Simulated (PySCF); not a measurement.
# C₂H₅BSn: NMR shieldings, spin-spin couplings, relativistic core levels

Wanted: NMR shieldings, spin-spin couplings, relativistic core levels for C₂H₅BSn (`[BH2][SnH2][C]#C`).

Programs: PySCF 2.14.0, with routines of our own; each step states its level. All values are computed. Atoms count from 0.

## Step 1: The starting structure

9 atoms, charge 0, multiplicity 1; geometry from: GFN2-xTB.

## Step 2: Geometry optimisation at PBE0-D3(BJ)/def2-SVP

What the job is given:

```
{"job": {"xc": "PBE0", "basis": "def2-SVP", "d3": "d3bj", "grid": 1, "maxiter": 30, "shake": 0.01, "kind": "geom"}, "charge": 0, "multiplicity": 1}
B     -1.651790    -0.868070     0.859950
Sn     0.448650    -0.678720     0.377190
C      0.841980     0.989140    -0.801410
C      1.075650     1.969840    -1.473660
H     -2.036130    -1.059730     1.929640
H     -2.467880    -0.719980     0.010080
H      1.084480    -1.936620    -0.527510
H      1.551050    -0.537280     1.638820
H      1.211800     2.824260    -2.046840
```

Command:

```bash
> OMP_NUM_THREADS=1 python heavy_run.py task.json out
```

This one command runs all jobs of the session in turn.

Standard output:

```text
step   0  E = -318.01051251  max force = 0.026596
step   1  E = -318.01671187  max force = 0.012201
step   2  E = -318.01736717  max force = 0.001573
step   3  E = -318.01741060  max force = 0.000881
step   4  E = -318.01742822  max force = 0.000570
step   5  E = -318.01746793  max force = 0.000737
step   6  E = -318.01749439  max force = 0.000899
step   7  E = -318.01754655  max force = 0.001702
step   8  E = -318.01760948  max force = 0.002123
step   9  E = -318.01771015  max force = 0.002157
step  10  E = -318.01781614  max force = 0.001786
step  11  E = -318.01793125  max force = 0.001243
step  12  E = -318.01797380  max force = 0.000641
step  13  E = -318.01798583  max force = 0.000196
optimisation converged
```

Run time: 50 s. Hardware: 1 thread of Intel Xeon at 2.60GHz, shared host; peak memory 0.39 GiB.

Along the way:

```
step  energy from step 0 (eV)  largest force component (eV/Å)
   0                   0.0000                          1.3676
   1                  -0.1687                          0.6274
   2                  -0.1865                          0.0809
   3                  -0.1877                          0.0453
   4                  -0.1882                          0.0293
   5                  -0.1893                          0.0379
   6                  -0.1900                          0.0462
   7                  -0.1914                          0.0875
   8                  -0.1931                          0.1092
   9                  -0.1959                          0.1109
  10                  -0.1987                          0.0918
  11                  -0.2019                          0.0639
  12                  -0.2030                          0.0330
  13                  -0.2034                          0.0101
```

Distances of close pairs at the start and the end, largest changes first:

```
  bond  before (Å)  after (Å)  change (Å)
B0–Sn1       2.164      2.247      +0.084
 B0–H4       1.153      1.207      +0.054
Sn1–H6       1.675      1.715      +0.040
 C3–H8       1.038      1.076      +0.038
Sn1–H7       1.681      1.715      +0.034
Sn1–C2       2.080      2.101      +0.021
 B0–H5       1.188      1.206      +0.018
 C2–C3       1.212      1.218      +0.006
```

The next job starts from the end point, and lists it.

```
                         at the end point                value
  point group (found at 0.08 Å tolerance)                   Cs
rotational constants (GHz, main isotopes)  8.809, 2.455, 1.978
                        dipole moment (D)                 1.06
```

## Step 3: NMR shieldings: PBE0/pcJ-1 Sn:dyall-v2z, spin–orbit

What the job is given:

```
{"job": {"kind": "hnmr", "xc": "PBE0", "basis": {"default": "pcJ-1", "Sn": "dyall-v2z"}, "rel": "so"}, "charge": 0, "multiplicity": 1}
B     -1.878376    -0.861732     0.671908
Sn     0.342099    -0.643075     0.403792
C      0.794188     1.066932    -0.729478
C      1.028686     2.061942    -1.391339
H     -2.323834    -1.794161     1.295772
H     -2.640120    -0.054687     0.200004
H      1.037216    -1.973601    -0.425375
H      1.163657    -0.465176     1.898840
H      1.238966     2.942245    -1.972777
```

With the program's defaults for keys left out, this is: PBE0/pcJ-1 Sn:dyall-v2z GIAO NMR shielding, X2C with spin-orbit coupling, screened-nuclear two-electron part, Gaussian nuclei, gas phase.

Standard output:

```text
spin-free SCF
coarse grid: 35928 points
cycle   1  E = -6280.0503715044  dE = -1.411e-01  |g| = 3.908e-01  |ddm| = 2.700e+00
cycle   2  E = -6280.0365823865  dE =  1.379e-02  |g| = 4.168e-01  |ddm| = 8.076e-01
cycle   3  E = -6280.0780730294  dE = -4.149e-02  |g| = 1.519e-01  |ddm| = 4.456e-01
cycle   4  E = -6280.0823967402  dE = -4.324e-03  |g| = 7.412e-02  |ddm| = 1.312e-01
cycle   5  E = -6280.0837711173  dE = -1.374e-03  |g| = 8.998e-03  |ddm| = 5.425e-02
cycle   6  E = -6280.0837797828  dE = -8.665e-06  |g| = 1.752e-03  |ddm| = 4.963e-03
final grid: 74528 points
cycle   7  E = -6280.0844264121  dE = -2.684e-06  |g| = 3.498e-03  |ddm| = 2.063e-03
cycle   8  E = -6280.0844253742  dE =  1.038e-06  |g| = 2.780e-03  |ddm| = 2.514e-03
cycle   9  E = -6280.0844257385  dE = -3.643e-07  |g| = 2.116e-03  |ddm| = 2.753e-03
cycle  10  E = -6280.0844267894  dE = -1.051e-06  |g| = 6.235e-04  |ddm| = 1.561e-03
cycle  11  E = -6280.0844268520  dE = -6.259e-08  |g| = 1.090e-05  |ddm| = 3.660e-04
cycle  12  E = -6280.0844268521  dE = -3.456e-11  |g| = 2.659e-06  |ddm| = 1.444e-05
converged SCF energy = -6280.0844268521
two-component SCF
cycle   1  E = -6279.4363906046  dE = -6.279e+03  |FDS-SDF| = 9.771e+01
cycle   2  E = -6280.9201401630  dE = -1.484e+00  |FDS-SDF| = 3.260e-01
cycle   3  E = -6280.9206025232  dE = -4.624e-04  |FDS-SDF| = 1.095e-02
cycle   4  E = -6280.9206070908  dE = -4.568e-06  |FDS-SDF| = 6.393e-03
cycle   5  E = -6280.9206085877  dE = -1.497e-06  |FDS-SDF| = 1.344e-03
cycle   6  E = -6280.9206087441  dE = -1.564e-07  |FDS-SDF| = 3.729e-04
cycle   7  E = -6280.9206087609  dE = -1.684e-08  |FDS-SDF| = 2.492e-04
cycle   8  E = -6280.9206087768  dE = -1.589e-08  |FDS-SDF| = 2.943e-05
converged, E = -6280.9206087768

Field gradients (au) and densities at the nuclei (bohr^-3)
atom        Vxx        Vyy        Vzz        centre      nuclear mean
  0 B     -0.2526    -0.3574     0.6100         70.989         70.988
  1 Sn    -0.2730    -1.3739     1.6469     188486.459     183406.415
  2 C      0.1458     0.1482    -0.2939        126.111        126.108
  3 C      0.1375     0.1479    -0.2854        126.096        126.094
  4 H     -0.0809    -0.1155     0.1963          0.451          0.451
  5 H     -0.0805    -0.1164     0.1969          0.450          0.450
  6 H     -0.0545    -0.0564     0.1109          0.389          0.389
  7 H     -0.0545    -0.0564     0.1109          0.389          0.389
  8 H     -0.1662    -0.1666     0.3328          0.452          0.452
without picture change
  1 Sn                           1.8006                    399741.493

Core orbital energies (eV)
atom   shell        mean    spread
  1 Sn 1s       -29054.524   0.000
  1 Sn 2s        -4409.641   0.000
  1 Sn 3s         -861.179   0.000
  1 Sn 4s         -140.512   0.000
  1 Sn 5s          -15.805   0.000
  1 Sn 2p1/2     -4115.720   0.000
  1 Sn 2p3/2     -3885.506   0.005
  1 Sn 3p1/2      -741.600   0.000
  1 Sn 3p3/2      -699.088   0.018
  1 Sn 4p1/2      -100.227   0.000
  1 Sn 4p3/2       -92.555   0.039
  1 Sn 3d3/2      -488.373   0.019
  1 Sn 3d5/2      -479.732   0.025
  1 Sn 4d3/2       -29.206   0.066
  1 Sn 4d5/2       -28.136   0.122

Shielding tensors (ppm)
atom      isotropic    diamagn.    paramagn.     s11        s22        s33       span
  0 B       -35.05      193.75     -228.80    -180.38     -63.05     138.29     318.67
  1 Sn     3872.10     4734.14     -862.05    3685.64    3907.23    4023.43     337.78
  2 C       102.35      253.14     -150.79       7.03       7.95     292.07     285.04
  3 C        79.91      263.09     -183.18     -11.20     -10.17     261.09     272.29
  4 H        19.58       28.29       -8.71       5.21      26.24      27.28      22.08
  5 H        19.47       28.45       -8.98       5.10      25.34      27.96      22.86
  6 H        25.79       26.93       -1.15      16.61      20.42      40.34      23.73
  7 H        25.78       26.93       -1.14      16.60      20.40      40.34      23.74
  8 H        29.27       30.83       -1.56      23.74      23.96      40.10      16.35
```

Run time: 98 s. Hardware: 1 thread of Intel Xeon at 2.60GHz, shared host; peak memory 1.4 GiB.

From this job:

```
                       quantity       value
energy from spin-orbit coupling  -0.8362 Eh
```

## Step 4: Spin-spin couplings: PBE0/pcJ-1 Sn:dyall-v2z, spin–orbit

The job, as its differences from that of step 3:

```diff
@@ -1,2 +1,2 @@
-{"job": {"kind": "hnmr", "xc": "PBE0", "basis": {"default": "pcJ-1", "Sn": "dyall-v2z"}, "rel": "so"}, "charge": 0, "multiplicity": 1}
+{"job": {"kind": "hj", "xc": "PBE0", "basis": {"default": "pcJ-1", "Sn": "dyall-v2z"}, "rel": "so", "atoms": [1]}, "charge": 0, "multiplicity": 1}
 B     -1.878376    -0.861732     0.671908
```

With the program's defaults for keys left out, this is: PBE0/pcJ-1 Sn:dyall-v2z indirect spin-spin coupling, X2C with spin-orbit coupling, screened-nuclear two-electron part, Gaussian nuclei, gas phase.

Standard output:

```text
spin-free SCF
coarse grid: 35928 points
cycle   1  E = -6280.0503715044  dE = -1.411e-01  |g| = 3.908e-01  |ddm| = 2.700e+00
cycle   2  E = -6280.0365823865  dE =  1.379e-02  |g| = 4.168e-01  |ddm| = 8.076e-01
cycle   3  E = -6280.0780730294  dE = -4.149e-02  |g| = 1.519e-01  |ddm| = 4.456e-01
cycle   4  E = -6280.0823967402  dE = -4.324e-03  |g| = 7.412e-02  |ddm| = 1.312e-01
cycle   5  E = -6280.0837711173  dE = -1.374e-03  |g| = 8.998e-03  |ddm| = 5.425e-02
cycle   6  E = -6280.0837797828  dE = -8.665e-06  |g| = 1.752e-03  |ddm| = 4.963e-03
final grid: 74528 points
cycle   7  E = -6280.0844264121  dE = -2.684e-06  |g| = 3.498e-03  |ddm| = 2.063e-03
cycle   8  E = -6280.0844253742  dE =  1.038e-06  |g| = 2.780e-03  |ddm| = 2.514e-03
cycle   9  E = -6280.0844257385  dE = -3.643e-07  |g| = 2.116e-03  |ddm| = 2.753e-03
cycle  10  E = -6280.0844267894  dE = -1.051e-06  |g| = 6.235e-04  |ddm| = 1.561e-03
cycle  11  E = -6280.0844268520  dE = -6.259e-08  |g| = 1.090e-05  |ddm| = 3.660e-04
cycle  12  E = -6280.0844268521  dE = -3.456e-11  |g| = 2.659e-06  |ddm| = 1.444e-05
converged SCF energy = -6280.0844268521
two-component SCF
cycle   1  E = -6279.4363906046  dE = -6.279e+03  |FDS-SDF| = 9.771e+01
cycle   2  E = -6280.9201401630  dE = -1.484e+00  |FDS-SDF| = 3.260e-01
cycle   3  E = -6280.9206025232  dE = -4.624e-04  |FDS-SDF| = 1.095e-02
cycle   4  E = -6280.9206070908  dE = -4.568e-06  |FDS-SDF| = 6.393e-03
cycle   5  E = -6280.9206085877  dE = -1.497e-06  |FDS-SDF| = 1.344e-03
cycle   6  E = -6280.9206087441  dE = -1.564e-07  |FDS-SDF| = 3.729e-04
cycle   7  E = -6280.9206087609  dE = -1.684e-08  |FDS-SDF| = 2.492e-04
cycle   8  E = -6280.9206087768  dE = -1.589e-08  |FDS-SDF| = 2.943e-05
converged, E = -6280.9206087768

Indirect spin-spin couplings
  i        j     bonds      J/Hz   K/1e19 T2/J   anisotropy/Hz
  1 119Sn   0  11B    1     -704.26      487.23      -558.4
  1 119Sn   2  13C    1     -499.16      440.62      -637.1
  1 119Sn   3  13C    2     -110.90       97.89      -173.9
  1 119Sn   4   1H    2     -144.30       32.04        44.9
  1 119Sn   5   1H    2      -70.98       15.76        52.9
  1 119Sn   6   1H    1    -1829.41      406.14      -551.6
  1 119Sn   7   1H    1    -1823.31      404.79      -552.5
  1 119Sn   8   1H    3      -44.63        9.91       -16.9
```

Wall time 80 s (1 thread of Intel Xeon at 2.60GHz, shared host); peak memory 1 GiB.

Key values:

```
                       quantity       value
energy from spin-orbit coupling  -0.8362 Eh
```

## Step 5: Relativistic core levels: PBE0/pcJ-1 Sn:dyall-v2z, spin–orbit

The job, as its differences from that of step 4:

```diff
@@ -1,2 +1,2 @@
-{"job": {"kind": "hj", "xc": "PBE0", "basis": {"default": "pcJ-1", "Sn": "dyall-v2z"}, "rel": "so", "atoms": [1]}, "charge": 0, "multiplicity": 1}
+{"job": {"kind": "hxps", "xc": "PBE0", "basis": {"default": "pcJ-1", "Sn": "dyall-v2z"}, "rel": "so", "holes": [[1, "3d"]]}, "charge": 0, "multiplicity": 1}
 B     -1.878376    -0.861732     0.671908
```

Method: PBE0/pcJ-1 Sn:dyall-v2z core ionisation, delta-SCF with one localised hole, X2C with spin-orbit coupling, screened-nuclear two-electron part, Gaussian nuclei, gas phase.

Standard output:

```text
spin-free SCF
coarse grid: 35928 points
cycle   1  E = -6280.0503715044  dE = -1.411e-01  |g| = 3.908e-01  |ddm| = 2.700e+00
cycle   2  E = -6280.0365823865  dE =  1.379e-02  |g| = 4.168e-01  |ddm| = 8.076e-01
cycle   3  E = -6280.0780730294  dE = -4.149e-02  |g| = 1.519e-01  |ddm| = 4.456e-01
cycle   4  E = -6280.0823967402  dE = -4.324e-03  |g| = 7.412e-02  |ddm| = 1.312e-01
cycle   5  E = -6280.0837711173  dE = -1.374e-03  |g| = 8.998e-03  |ddm| = 5.425e-02
cycle   6  E = -6280.0837797828  dE = -8.665e-06  |g| = 1.752e-03  |ddm| = 4.963e-03
final grid: 74528 points
cycle   7  E = -6280.0844264121  dE = -2.684e-06  |g| = 3.498e-03  |ddm| = 2.063e-03
cycle   8  E = -6280.0844253742  dE =  1.038e-06  |g| = 2.780e-03  |ddm| = 2.514e-03
cycle   9  E = -6280.0844257385  dE = -3.643e-07  |g| = 2.116e-03  |ddm| = 2.753e-03
cycle  10  E = -6280.0844267894  dE = -1.051e-06  |g| = 6.235e-04  |ddm| = 1.561e-03
cycle  11  E = -6280.0844268520  dE = -6.259e-08  |g| = 1.090e-05  |ddm| = 3.660e-04
cycle  12  E = -6280.0844268521  dE = -3.456e-11  |g| = 2.659e-06  |ddm| = 1.444e-05
converged SCF energy = -6280.0844268521
two-component SCF
cycle   1  E = -6279.4363906046  dE = -6.279e+03  |FDS-SDF| = 9.771e+01
cycle   2  E = -6280.9201401630  dE = -1.484e+00  |FDS-SDF| = 3.260e-01
cycle   3  E = -6280.9206025232  dE = -4.624e-04  |FDS-SDF| = 1.095e-02
cycle   4  E = -6280.9206070908  dE = -4.568e-06  |FDS-SDF| = 6.393e-03
cycle   5  E = -6280.9206085877  dE = -1.497e-06  |FDS-SDF| = 1.344e-03
cycle   6  E = -6280.9206087441  dE = -1.564e-07  |FDS-SDF| = 3.729e-04
cycle   7  E = -6280.9206087609  dE = -1.684e-08  |FDS-SDF| = 2.492e-04
cycle   8  E = -6280.9206087768  dE = -1.589e-08  |FDS-SDF| = 2.943e-05
converged, E = -6280.9206087768

Field gradients (au) and densities at the nuclei (bohr^-3)
atom        Vxx        Vyy        Vzz        centre      nuclear mean
  0 B     -0.2526    -0.3574     0.6100         70.989         70.988
  1 Sn    -0.2730    -1.3739     1.6469     188486.459     183406.415
  2 C      0.1458     0.1482    -0.2939        126.111        126.108
  3 C      0.1375     0.1479    -0.2854        126.096        126.094
  4 H     -0.0809    -0.1155     0.1963          0.451          0.451
  5 H     -0.0805    -0.1164     0.1969          0.450          0.450
  6 H     -0.0545    -0.0564     0.1109          0.389          0.389
  7 H     -0.0545    -0.0564     0.1109          0.389          0.389
  8 H     -0.1662    -0.1666     0.3328          0.452          0.452
without picture change
  1 Sn                           1.8006                    399741.493

Core orbital energies (eV)
atom   shell        mean    spread
  1 Sn 1s       -29054.524   0.000
  1 Sn 2s        -4409.641   0.000
  1 Sn 3s         -861.179   0.000
  1 Sn 4s         -140.512   0.000
  1 Sn 5s          -15.805   0.000
  1 Sn 2p1/2     -4115.720   0.000
  1 Sn 2p3/2     -3885.506   0.005
  1 Sn 3p1/2      -741.600   0.000
  1 Sn 3p3/2      -699.088   0.018
  1 Sn 4p1/2      -100.227   0.000
  1 Sn 4p3/2       -92.555   0.039
  1 Sn 3d3/2      -488.373   0.019
  1 Sn 3d5/2      -479.732   0.025
  1 Sn 4d3/2       -29.206   0.066
  1 Sn 4d5/2       -28.136   0.122

hole in 3d5/2 of atom 1
cycle   1  E = -6262.2288139818  dE = -6.262e+03  |FDS-SDF| = 4.390e+00
cycle   2  E = -6262.3260096747  dE = -9.720e-02  |FDS-SDF| = 3.596e+00
cycle   3  E = -6262.8823105049  dE = -5.563e-01  |FDS-SDF| = 3.021e-01
cycle   4  E = -6262.8817439694  dE =  5.665e-04  |FDS-SDF| = 2.875e-01
cycle   5  E = -6262.9020181258  dE = -2.027e-02  |FDS-SDF| = 4.220e-02
cycle   6  E = -6262.9023515998  dE = -3.335e-04  |FDS-SDF| = 6.701e-03
cycle   7  E = -6262.9023639589  dE = -1.236e-05  |FDS-SDF| = 1.074e-03
cycle   8  E = -6262.9023641907  dE = -2.318e-07  |FDS-SDF| = 1.668e-04
cycle   9  E = -6262.9023642006  dE = -9.938e-09  |FDS-SDF| = 5.052e-05
converged, E = -6262.9023642006

Core binding energies (eV)
atom   line    delta-SCF   -orbital   splitting
  1 Sn 3d5/2     490.305     479.73     8.641
```

It took 55 s on 1 thread of Intel Xeon at 2.60GHz, shared host; peak memory 1.2 GiB.

Key values:

```
                       quantity       value
energy from spin-orbit coupling  -0.8362 Eh
```

## Step 6: NMR shieldings: PBE0/pcJ-1 Sn:dyall-v2z, spin-free

The job, as its differences from that of step 5:

```diff
@@ -1,2 +1,2 @@
-{"job": {"kind": "hxps", "xc": "PBE0", "basis": {"default": "pcJ-1", "Sn": "dyall-v2z"}, "rel": "so", "holes": [[1, "3d"]]}, "charge": 0, "multiplicity": 1}
+{"job": {"kind": "hnmr", "xc": "PBE0", "basis": {"default": "pcJ-1", "Sn": "dyall-v2z"}, "rel": "sf"}, "charge": 0, "multiplicity": 1}
 B     -1.878376    -0.861732     0.671908
```

Method: PBE0/pcJ-1 Sn:dyall-v2z GIAO NMR shielding, spin-free X2C, Gaussian nuclei, gas phase.

Standard output:

```text
spin-free SCF
coarse grid: 35928 points
cycle   1  E = -6280.0503715044  dE = -1.411e-01  |g| = 3.908e-01  |ddm| = 2.700e+00
cycle   2  E = -6280.0365823865  dE =  1.379e-02  |g| = 4.168e-01  |ddm| = 8.076e-01
cycle   3  E = -6280.0780730294  dE = -4.149e-02  |g| = 1.519e-01  |ddm| = 4.456e-01
cycle   4  E = -6280.0823967402  dE = -4.324e-03  |g| = 7.412e-02  |ddm| = 1.312e-01
cycle   5  E = -6280.0837711173  dE = -1.374e-03  |g| = 8.998e-03  |ddm| = 5.425e-02
cycle   6  E = -6280.0837797828  dE = -8.665e-06  |g| = 1.752e-03  |ddm| = 4.963e-03
final grid: 74528 points
cycle   7  E = -6280.0844264121  dE = -2.684e-06  |g| = 3.498e-03  |ddm| = 2.063e-03
cycle   8  E = -6280.0844253742  dE =  1.038e-06  |g| = 2.780e-03  |ddm| = 2.514e-03
cycle   9  E = -6280.0844257385  dE = -3.643e-07  |g| = 2.116e-03  |ddm| = 2.753e-03
cycle  10  E = -6280.0844267894  dE = -1.051e-06  |g| = 6.235e-04  |ddm| = 1.561e-03
cycle  11  E = -6280.0844268520  dE = -6.259e-08  |g| = 1.090e-05  |ddm| = 3.660e-04
cycle  12  E = -6280.0844268521  dE = -3.456e-11  |g| = 2.659e-06  |ddm| = 1.444e-05
converged SCF energy = -6280.0844268521
check of the scalar solution
cycle   1  E = -6280.0844268521  dE = -6.280e+03  |FDS-SDF| = 2.659e-06
cycle   2  E = -6280.0844268521  dE =  1.182e-11  |FDS-SDF| = 2.527e-06
converged, E = -6280.0844268521

Field gradients (au) and densities at the nuclei (bohr^-3)
atom        Vxx        Vyy        Vzz        centre      nuclear mean
  0 B     -0.2528    -0.3572     0.6100         70.989         70.988
  1 Sn    -0.2724    -1.3690     1.6414     188373.954     183293.817
  2 C      0.1459     0.1483    -0.2941        126.111        126.108
  3 C      0.1375     0.1479    -0.2855        126.096        126.094
  4 H     -0.0809    -0.1155     0.1963          0.451          0.451
  5 H     -0.0805    -0.1164     0.1969          0.450          0.450
  6 H     -0.0546    -0.0565     0.1110          0.389          0.389
  7 H     -0.0545    -0.0564     0.1109          0.389          0.389
  8 H     -0.1661    -0.1666     0.3328          0.452          0.452
without picture change
  1 Sn                           1.7967                    399753.971

Core orbital energies (eV)
atom   shell        mean    spread
  1 Sn 1s       -29055.838   0.000
  1 Sn 2s        -4409.933   0.000
  1 Sn 3s         -861.259   0.000
  1 Sn 4s         -140.530   0.000
  1 Sn 5s          -15.808   0.000
  1 Sn 2p        -3959.475   0.009
  1 Sn 3p         -712.784   0.030
  1 Sn 4p          -95.022   0.066
  1 Sn 3d         -483.221   0.027
  1 Sn 4d          -28.568   0.202

Shielding tensors (ppm)
atom      isotropic    diamagn.    paramagn.     s11        s22        s33       span
  0 B       -35.80      194.18     -229.98    -183.07     -61.43     137.08     320.15
  1 Sn     3040.89     5137.75    -2096.86    2855.85    3048.37    3218.44     362.59
  2 C        97.29      254.01     -156.72      -3.00       2.28     292.58     295.58
  3 C        79.28      264.07     -184.79     -11.77     -11.29     260.90     272.67
  4 H        19.79       28.27       -8.48       5.39      26.53      27.44      22.05
  5 H        19.68       28.42       -8.74       4.91      26.04      28.10      23.19
  6 H        26.50       27.10       -0.60      17.71      20.60      41.19      23.48
  7 H        26.51       27.09       -0.59      17.72      20.61      41.19      23.47
  8 H        29.14       30.84       -1.70      23.53      23.77      40.12      16.58
```

It took 34 s on 1 thread of Intel Xeon at 2.60GHz, shared host; peak memory 1.2 GiB.

(Continued in part 2 of 2.)
